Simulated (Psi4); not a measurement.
# CH3NSn (SMILES N#[C][SnH3]), step by step, part 2 of 2

Psi4 1.11.

## Step 4: The energy at MP2/def2-TZVPP (density fitting, core potential, density fitting for correlation) (run 3)

File calc.inp:

```
memory 1600 mb

molecule m {
  N      3.95040065    -1.77443204     2.51857029
  C      2.20217155    -0.99288289     1.39547960
  Sn    -0.98096439     0.42305866    -0.65421374
  H     -0.27777084     3.50077056    -1.39876394
  H     -1.27073688    -1.45958288    -3.27960835
  H     -3.52311846     0.17417417     1.34491808
  units au
}

set num_frozen_docc 6

energy('mp2/def2-TZVPP')
print_variables()
```

Run with:

```sh
psi4 -n 1 calc.inp calc.out
```

calc.out (excerpt; [...] marks lines left out):

```text
[...]
    !!!  WARNING: ECP capability is in beta. Please check occupations closely.  !!!
[...]
  Running in c1 symmetry.
[...]
  Nuclear repulsion =  102.839940445503188
[...]
  Multiplicity = 1
[...]
  Nalpha       = 19
  Nbeta        = 19
[...]
    Number of basis functions: 154
[...]
 WARNING: Atomic UHF is not converging! Try casting from a smaller basis or call Rob at CCMST.
   -------------------------
[...]
   @DF-RHF iter   1:  -307.36093248646824   -2.28602e+00   2.45385e-03 DIIS/ADIIS
[...]
   @DF-RHF iter  12:  -307.41892442409380   -8.10587e-11   9.74816e-09 DIIS
[...]
    Orbital Energies [Eh]
    ---------------------
    Doubly Occupied:
       1A    -15.579184     2A    -11.259507     3A     -5.905715
       4A     -4.097019     5A     -4.094097     6A     -4.094096
       7A     -1.368215     8A     -1.363162     9A     -1.363161
      10A     -1.357795    11A     -1.357795    12A     -1.199592
      13A     -0.748291    14A     -0.607696    15A     -0.518888
      16A     -0.493807    17A     -0.493798    18A     -0.454862
      19A     -0.454858
[...]
  @DF-RHF Final Energy:  -307.41892442409380
   => Energetics <=
    Nuclear Repulsion Energy =            102.8399404455031885
    One-Electron Energy =                -706.8946516270982556
    Two-Electron Energy =                 296.6357867575012506
    Total Energy =                       -307.4189244240938024
[...]
 Multipole Moments:
 ------------------------------------------------------------------------------------
     Multipole            Electronic (a.u.)      Nuclear  (a.u.)        Total (a.u.)
 ------------------------------------------------------------------------------------
 L = 1.  Multiply by 2.5417464519 to convert [e a0] to [Debye]
 Dipole X            :        -26.1176144           24.6711265           -1.4464878
 Dipole Y            :         11.6330069          -10.9882362            0.6447707
 Dipole Z            :        -16.8078617           15.8772170           -0.9306447
 Magnitude           :                                                    1.8368875
[...]
```

Run time: 2.8 s. Hardware: 1 thread of Intel Xeon 6975P-C (Granite Rapids), shared host; peak memory 0.28 GiB.

## Step 5: The excited states at TD-BP86/def2-SVP (density fitting, core potential, save jk yes) (run 4)

File ch3nsn.xyz:

```xyz
6
CH3NSn
N      2.090462    -0.938989     1.332770
C      1.165339    -0.525411     0.738456
Sn    -0.519104     0.223873    -0.346195
H     -0.146990     1.852528    -0.740194
H     -0.672445    -0.772378    -1.735494
H     -1.864354     0.092169     0.711700
```

File run.py:

```python
import psi4

psi4.set_memory('1600 MB')
psi4.set_num_threads(1)
psi4.core.set_output_file('ch3nsn.out', False)

with open('ch3nsn.xyz') as f:
    atoms = ''.join(f.readlines()[2:])
geom = psi4.geometry('0 1\n' + atoms + 'symmetry c1')

psi4.set_options(dict(basis='def2-SVP', save_jk=True))

from psi4.driver.procrouting.response.scf_response import tdscf_excitations
E, wfn = psi4.energy("bp86", return_wfn=True)
states = tdscf_excitations(wfn, states=4, tda=False)
for k, s in enumerate(states, 1):
    print(f"root {k}: {s['EXCITATION ENERGY'] * 27.211386:.4f} eV  f = {s['OSCILLATOR STRENGTH (LEN)']:.4f}  {s['SYMMETRY']}")
print('E =', round(E, 9))
```

Run with:

```sh
python run.py
```

ch3nsn.out:

```text
=> Loading Basis Set <=

    Name: DEF2-SVP
    Role: ORBITAL
    Keyword: BASIS

    !!!  WARNING: ECP capability is in beta. Please check occupations closely.  !!!

         ---------------------------------------------------------
                                   SCF
                              RKS Reference
                        1 Threads,   1525 MiB Core
         ---------------------------------------------------------

  ==> Geometry <==

    Molecular point group: c1
    Full point group: C1

    Geometry (in Angstrom), charge = 0, multiplicity = 1:

       Center              X                  Y                   Z               Mass
    ------------   -----------------  -----------------  -----------------  -----------------
         N            2.236099024513    -0.996537952241     1.438612457806    14.003074004430
         C            1.310976024513    -0.582959952241     0.844298457806    12.000000000000
         SN          -0.373466975487     0.166324047759    -0.240352542194   119.902201630000
         H           -0.001352975487     1.794979047759    -0.634351542194     1.007825032230
         H           -0.526807975487    -0.829926952241    -1.629651542194     1.007825032230
         H           -1.718716975487     0.034620047759     0.817542457806     1.007825032230

  Running in c1 symmetry.

  Rotational constants: A =      2.05069  B =      0.09367  C =      0.09367 [cm^-1]
  Rotational constants: A =  61478.04262  B =   2808.09208  C =   2808.08496 [MHz]
  Nuclear repulsion =  102.839940387490159

  Charge       = 0
  Multiplicity = 1
  Electrons    = 38
  Nalpha       = 19
  Nbeta        = 19

  ==> Algorithm <==

  SCF Algorithm Type is DF.
  DIIS enabled.
  MOM disabled.
  Fractional occupation disabled.
  Guess Type is SAD.
  Energy threshold   = 1.00e-06
  Density threshold  = 1.00e-06
  Integral threshold = 1.00e-12

  ==> Primary Basis <==

  Basis Set: DEF2-SVP
    Blend: DEF2-SVP
    Number of shells: 31
    Number of basis functions: 69
    Number of Cartesian functions: 73
    Spherical Harmonics?: true
    Max angular momentum: 2

  Core potential: DEF2-SVP
    Number of shells: 4
    Number of ECP primitives: 18
    Number of ECP core electrons: 28
    Max angular momentum: 3

  ==> DFT Potential <==

   => LibXC <=

    Version 7.1.2

   => Composite Functional: BP86 <=

    BP86 GGA Exchange-Correlation Functional

    Deriv               =              1
    GGA                 =           TRUE
    Meta                =          FALSE

    Exchange Hybrid     =          FALSE
    MP2 Hybrid          =          FALSE

   => Exchange Functionals <=

    1.0000     XC_GGA_X_B88

   => Correlation Functionals <=

    1.0000     XC_GGA_C_P86

   => LibXC Density Thresholds  <==

    XC_GGA_C_P86:  1.00E-15
    XC_GGA_X_B88:  1.00E-15

   => Molecular Quadrature <=

    Radial Scheme          =       TREUTLER
    Pruning Scheme         =           NONE
    Nuclear Scheme         =       TREUTLER

    Blocking Scheme        =         OCTREE
    BS radius alpha        =              1
    Pruning alpha          =              1
    Radial Points          =             75
    Spherical Points       =            302
    Total Points           =         130345
    Total Blocks           =           1026
    Max Points             =            256
    Max Functions          =             69
    Weights Tolerance      =       1.00E-15

   => Loading Basis Set <=

    Name: (DEF2-SVP AUX)
    Role: JKFIT
    Keyword: DF_BASIS_SCF

  ==> Integral Setup <==

  DFHelper Memory: AOs need 0.017 GiB; user supplied 0.904 GiB.
  SCF_SUBTYPE=INCORE selected. In-core MEM_DF algorithm will be used.
  Using in-core AOs.

  ==> MemDFJK: Density-Fitted J/K Matrices <==

    J tasked:                   Yes
    K tasked:                    No
    wK tasked:                   No
    Memory [MiB]:               926
    Algorithm:                 Core
    Schwarz Cutoff:           1E-12
    Mask sparsity (%):       0.5881
    Fitting Condition:        1E-10

   => Auxiliary Basis Set <=

  Basis Set: (DEF2-SVP AUX)
    Blend: DEF2-UNIVERSAL-JKFIT
    Number of shells: 114
    Number of basis functions: 424
    Number of Cartesian functions: 551
    Spherical Harmonics?: true
    Max angular momentum: 5

  Cached 100.0% of DFT collocation blocks in 0.213 [GiB].

  Minimum eigenvalue in the overlap matrix is 3.9250078915E-03.
  Reciprocal condition number of the overlap matrix is 9.6351039932E-04.
    Using symmetric orthogonalization.

  ==> Pre-Iterations <==

  SCF Guess: Superposition of Atomic Densities via on-the-fly atomic UHF (no occupation information).

   -------------------------
    Irrep   Nso     Nmo
   -------------------------
     A         69      69
   -------------------------
    Total      69      69
   -------------------------

  ==> Iterations <==

                           Total Energy        Delta E     RMS |[F,P]|

   @DF-RKS iter SAD:  -307.36853024616988   -3.07369e+02   0.00000e+00
   @DF-RKS iter   1:  -308.77977986145822   -1.41125e+00   7.59085e-03 DIIS/ADIIS
   @DF-RKS iter   2:  -308.67162270894806    1.08157e-01   9.96060e-03 DIIS/ADIIS
   @DF-RKS iter   3:  -308.90761465021785   -2.35992e-01   4.41899e-03 DIIS/ADIIS
   @DF-RKS iter   4:  -308.94476747539352   -3.71528e-02   1.98365e-03 DIIS/ADIIS
   @DF-RKS iter   5:  -308.95330422173066   -8.53675e-03   3.56854e-04 DIIS/ADIIS
   @DF-RKS iter   6:  -308.95361742447983   -3.13203e-04   8.27927e-05 DIIS
   @DF-RKS iter   7:  -308.95363751457671   -2.00901e-05   1.55711e-05 DIIS
   @DF-RKS iter   8:  -308.95363823336589   -7.18789e-07   1.12079e-06 DIIS
   @DF-RKS iter   9:  -308.95363823703360   -3.66771e-09   2.27691e-07 DIIS
  Energy and wave function converged.

  ==> Post-Iterations <==

   Electrons on quadrature grid:
      Ntotal   =   37.9999939746 ; deviation = -6.025e-06

    Orbital Energies [Eh]
    ---------------------

    Doubly Occupied:

       1A    -14.015389     2A     -9.940502     3A     -4.936518
       4A     -3.318273     5A     -3.314919     6A     -3.314919
       7A     -0.982688     8A     -0.979574     9A     -0.979573
      10A     -0.975922    11A     -0.975922    12A     -0.804147
      13A     -0.527431    14A     -0.390229    15A     -0.331502
      16A     -0.331494    17A     -0.299146    18A     -0.297780
      19A     -0.297776

    Virtual:

      20A     -0.045015    21A     -0.045011    22A     -0.040121
      23A     -0.034006    24A      0.039505    25A      0.039517
      26A      0.114096    27A      0.164918    28A      0.164921
      29A      0.170861    30A      0.295773    31A      0.295790
      32A      0.382060    33A      0.390294    34A      0.390311
      35A      0.444239    36A      0.536903    37A      0.536912
      38A      0.588917    39A      0.644350    40A      0.654714
      41A      0.654732    42A      0.699972    43A      0.810426
      44A      0.810430    45A      0.892354    46A      1.109246
      47A      1.276914    48A      1.387187    49A      1.387207
      50A      1.439559    51A      1.509139    52A      1.509186
      53A      1.569130    54A      1.569158    55A      1.629098
      56A      1.629159    57A      1.656939    58A      1.839580
      59A      1.839632    60A      2.175609    61A      2.175612
      62A      2.387338    63A      2.748230    64A      2.748236
      65A      3.169901    66A     14.741052    67A     14.741117
      68A     15.455340    69A     52.051015

    Final Occupation by Irrep:
              A
    DOCC [    19 ]
    NA   [    19 ]
    NB   [    19 ]

  @DF-RKS Final Energy:  -308.95363823703360

   => Energetics <=

    Nuclear Repulsion Energy =            102.8399403874901594
    One-Electron Energy =                -707.3190244889245832
    Two-Electron Energy =                 326.9847058179965984
    DFT Exchange-Correlation Energy =     -31.4592599535957653
    Empirical Dispersion Energy =           0.0000000000000000
    VV10 Nonlocal Energy =                  0.0000000000000000
    Total Energy =                       -308.9536382370336014

Computation Completed

Properties will be evaluated at   0.000000,   0.000000,   0.000000 [a0]

Properties computed using the SCF density matrix

 Multipole Moments:

 ------------------------------------------------------------------------------------
     Multipole            Electronic (a.u.)      Nuclear  (a.u.)        Total (a.u.)
 ------------------------------------------------------------------------------------

 L = 1.  Multiply by 2.5417464519 to convert [e a0] to [Debye]
 Dipole X            :        -25.9214249           24.6711265           -1.2502983
 Dipole Y            :         11.5453697          -10.9882362            0.5571335
 Dipole Z            :        -16.6817512           15.8772170           -0.8045343
 Magnitude           :                                                    1.5877402

 ------------------------------------------------------------------------------------

	total time  =          2 seconds =       0.03 minutes

******************************************************************************************
**********                               WARNING                                **********
**********       The names of excited state variables changed between 1.5       **********
**********     and 1.6. For a quick solution, remove the symmetry specifier     **********
**********   from the variable name. For full details, see 'Notes on Psivars'   **********
**********                        in the documentation.                         **********
******************************************************************************************

         ---------------------------------------------------------
                         TDSCF excitation energies
         ---------------------------------------------------------

  ==> Options <==

     Residual threshold  : 1.0000e-04
     Initial guess       : denominators
     Reference           : RHF
     Solver type         : RPA (Hamiltonian)

  ==> Requested Excitations <==

      4 singlet states with A symmetry

  ==> Seeking the lowest 4 singlet states with A symmetry

                        Generalized Hamiltonian Solver

  ==> Options <==

    Max number of iterations        = 60
    Eigenvector tolerance           = 1.0000e-04
    Max number of expansion vectors = 800

  => Iterations <=
                              Max[D[value]]     Max[|R|]   # vectors
  HamiltonianSolver iter   1:   2.62533e-01  5.48545e-02     16
  HamiltonianSolver iter   2:   1.49902e-03  2.43741e-02     20
  HamiltonianSolver iter   3:   7.33601e-05  1.80225e-02     28
  HamiltonianSolver iter   4:   3.14749e-05  6.14205e-03     36
  HamiltonianSolver iter   5:   4.42738e-06  2.54691e-03     44
  HamiltonianSolver iter   6:   1.03123e-06  9.21449e-04     52
  HamiltonianSolver iter   7:   1.14293e-07  3.77170e-04     58
  HamiltonianSolver iter   8:   1.37306e-08  1.48160e-04     64
  HamiltonianSolver iter   9:   1.35760e-09  6.06940e-05     70      Converged

******************************************************************************************
**********                               WARNING                                **********
**********  Length-gauge rotatory strengths are **NOT** gauge-origin invariant  **********
******************************************************************************************

                                    Excitation Energy         Total Energy        Oscillator Strength             Rotatory Strength
     #   Sym: GS->ES (Trans)        au              eV              au          au (length)    au (velocity)    au (length)    au (velocity)
    ---- -------------------- --------------- --------------- --------------- --------------- --------------- --------------- ---------------
     1        A->A (1 A)       0.25289         6.88137        -308.70075       0.0000          0.0000         -0.0000         -0.0000
     2        A->A (1 A)       0.25840         7.03148        -308.69524       0.0007          0.0013          0.0000          0.0000
     3        A->A (1 A)       0.25845         7.03273        -308.69519       0.0007          0.0013         -0.0000         -0.0000
     4        A->A (1 A)       0.26095         7.10084        -308.69269       0.0000          0.0001         -0.0000         -0.0000

Contributing excitations and de-excitations
Only contributions with abs(coeff) > 1.00e-01 will be printed:

Excited State    1 (1 A):   0.25289 au   180.17 nm f = 0.0000
  Sums of squares: Xssq =  1.000008e+00; Yssq =  8.386237e-06; Xssq - Yssq =  1.000000e+00
     18a  ->  20a    -0.156347 ( 2.444%)
     18a  ->  21a    -0.690323 (47.655%)
     19a  ->  20a     0.689052 (47.479%)
     19a  ->  21a    -0.154644 ( 2.391%)

Excited State    2 (1 A):   0.25840 au   176.33 nm f = 0.0007
  Sums of squares: Xssq =  1.000224e+00; Yssq =  2.235802e-04; Xssq - Yssq =  1.000000e+00
     18a  ->  20a     0.445259 (19.826%)
     18a  ->  21a     0.395819 (15.667%)
     18a  ->  22a     0.521720 (27.219%)
     19a  ->  20a     0.394274 (15.545%)
     19a  ->  21a    -0.443769 (19.693%)
     19a  ->  22a    -0.117143 ( 1.372%)

Excited State    3 (1 A):   0.25845 au   176.30 nm f = 0.0007
  Sums of squares: Xssq =  1.000222e+00; Yssq =  2.222105e-04; Xssq - Yssq =  1.000000e+00
     18a  ->  20a    -0.394872 (15.592%)
     18a  ->  21a     0.442123 (19.547%)
     18a  ->  22a    -0.119227 ( 1.422%)
     19a  ->  20a     0.439983 (19.359%)
     19a  ->  21a     0.389353 (15.160%)
     19a  ->  22a    -0.532446 (28.350%)

Excited State    4 (1 A):   0.26095 au   174.60 nm f = 0.0000
  Sums of squares: Xssq =  1.000248e+00; Yssq =  2.479764e-04; Xssq - Yssq =  1.000000e+00
     17a  ->  22a    -0.983205 (96.669%)
     17a  ->  23a     0.111892 ( 1.252%)

******************************************************************************************
**********                               WARNING                                **********
**********       The names of excited state variables changed between 1.5       **********
**********     and 1.6. For a quick solution, remove the symmetry specifier     **********
**********   from the variable name. For full details, see 'Notes on Psivars'   **********
**********                        in the documentation.                         **********
******************************************************************************************
```

Standard output:

```text
root 1: 6.8814 eV  f = 0.0000  A
root 2: 7.0315 eV  f = 0.0007  A
root 3: 7.0327 eV  f = 0.0007  A
root 4: 7.1008 eV  f = 0.0000  A
E = -308.953638237
```

Run time: 10 s. Hardware: 1 thread of Intel Xeon 6975P-C (Granite Rapids), shared host; peak memory 0.45 GiB.

The roots found:

| excited state | energy (eV) | strength | label |
| --- | --- | --- | --- |
| 1 | 6.881 | 0.0000 | A 1 |
| 2 | 7.031 | 0.0007 | A 1 |
| 3 | 7.033 | 0.0007 | A 1 |
| 4 | 7.101 | 0.0000 | A 1 |

## Step 6: What came out

What follows sums up all 2 parts.

| quantity | value |
| --- | --- |
| run 1, BP86/def2-SVP: total energy at the end | -308.95364 Eh |
| run 1, BP86/def2-SVP: dipole moment | 4.04 D |
| run 1, BP86/def2-SVP: HOMO energy | -8.10 eV |
| run 1, BP86/def2-SVP: LUMO energy | -1.22 eV |
| run 1, BP86/def2-SVP: HOMO–LUMO gap | 6.88 eV |
| run 2, BP86/def2-SVP: lowest harmonic wavenumber | 217 cm⁻¹ |
| run 2, BP86/def2-SVP: highest harmonic wavenumber | 2218 cm⁻¹ |
| run 2, BP86/def2-SVP: zero-point energy | 70.7 kJ/mol |
| run 2, BP86/def2-SVP: ideal-gas entropy at 400 K (symmetry number 3 as used) | 75.6 cal/(mol K) |
| run 3, MP2/def2-TZVPP: total energy | -308.09131 Eh |
| run 3, MP2/def2-TZVPP: HOMO energy (Hartree–Fock orbitals) | -12.38 eV |
| run 3, MP2/def2-TZVPP: LUMO energy (Hartree–Fock orbitals) | 1.87 eV |
| run 3, MP2/def2-TZVPP: HOMO–LUMO gap (Hartree–Fock orbitals) | 14.25 eV |
| run 3, MP2/def2-TZVPP: correlation energy (6 core orbitals frozen) | -672.4 mEh |
| run 4, TD-BP86/def2-SVP: ground-state or mean-field energy | -308.95364 Eh |
| run 4, TD-BP86/def2-SVP: dipole moment (BP86 Kohn–Sham density) | 4.04 D |
| run 4, TD-BP86/def2-SVP: HOMO energy (BP86 Kohn–Sham orbitals) | -8.10 eV |
| run 4, TD-BP86/def2-SVP: LUMO energy (BP86 Kohn–Sham orbitals) | -1.22 eV |
| run 4, TD-BP86/def2-SVP: HOMO–LUMO gap (BP86 Kohn–Sham orbitals) | 6.88 eV |
| run 4, TD-BP86/def2-SVP: lowest excitation energy | 6.88 eV |

The optimisation (run 1, BP86/def2-SVP) took 4 steps and changed the energy by -0.044 eV. All 12 modes (run 2, BP86/def2-SVP) are real, so the shape is a minimum at this level. The basis has no diffuse functions, so Rydberg states are missing or pushed up, and the true lowest state may lie lower.
